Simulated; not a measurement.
# FeCo: the cost of one run

Computed with an electronic-structure code (DFT PBE, scalar-relativistic, plane waves, PAW, unless a step's input says otherwise).

### 1 Starting point

Symmetry: P4mm, No. 99, tetragonal system. The conventional cell has a = 2.857 Å, b = 2.857 Å, c = 27.000 Å, α = 90.00°, β = 90.00°, γ = 90.00°. Around Fe (site symmetry 4mm) lie 4 Co at 2.47 Å. Co (site symmetry 4mm) has 8 Fe at 2.47 Å as nearest neighbours. Around Fe (site symmetry 4mm) lie 8 Co at 2.47 Å. Co (site symmetry 4mm) is surrounded by 4 Fe at 2.47 Å.

Coordinates:

```
CELL_PARAMETERS angstrom
2.85700 0.00000 0.00000
0.00000 2.85700 0.00000
0.00000 0.00000 26.99950
ATOMIC_POSITIONS crystal
Fe 0.50000 0.50000 0.31482
Co 0.00000 0.00000 0.36773
Fe 0.50000 0.50000 0.42064
Co 0.00000 0.00000 0.47355
Fe 0.50000 0.50000 0.52645
Co 0.00000 0.00000 0.57936
Fe 0.50000 0.50000 0.63227
Co 0.00000 0.00000 0.68518
```

Slab cut from the bulk at the bulk's listed lattice constants, lower half held.

### 2 Relaxing the atoms

input.yaml reads:

```yaml
crystal:
  lattice:
    - [2.857, 0.0, 0.0]
    - [0.0, 2.857, 0.0]
    - [0.0, 0.0, 26.9995000743]
  atoms:
    - { symbol: Fe, position: [0.5, 0.5, 0.314820644], spin: 4.0 }
    - { symbol: Co, position: [0.0, 0.0, 0.3677290329], spin: 3.0 }
    - { symbol: Fe, position: [0.5, 0.5, 0.4206374218], spin: 4.0 }
    - { symbol: Co, position: [0.0, 0.0, 0.4735458107], spin: 3.0 }
    - { symbol: Fe, position: [0.5, 0.5, 0.5264541893], spin: 4.0 }
    - { symbol: Co, position: [0.0, 0.0, 0.5793625782], spin: 3.0 }
    - { symbol: Fe, position: [0.5, 0.5, 0.6322709671], spin: 4.0 }
    - { symbol: Co, position: [0.0, 0.0, 0.685179356], spin: 3.0 }
basis:
  ecutwfc: 420
  fft_grid_basis: typed
kpoints:
  mp_grid: { grid: [9, 9, 1] }
hamiltonian:
  xc: pbe
scf:
  occupations: { method: gaussian, width: 0.1 }
output:
  forces: true
  eigenvalues: true
  populations: true
efield:
  axis: 3
  dipole_correction: true
  ramp_width: 0.04
magnetization:
  spin_polarized: true
relax:
  adjacent_minimum: "off"
  f_tol: 0.04
  max_steps: 40
  constraints: [{ sites: [0, 1, 2, 3] }]
```

Command:

```sh
$ dft run input.yaml --threads 2 --pin off --max-ram 4423MiB --backend cpu --events-out ev --progress --plain --runs-dir out
```

**Question.** How long does this run take on 2 threads of Arm Neoverse V1, shared host, and how much memory does it need?

About 3.8 min, with a peak of 0.86 GiB.
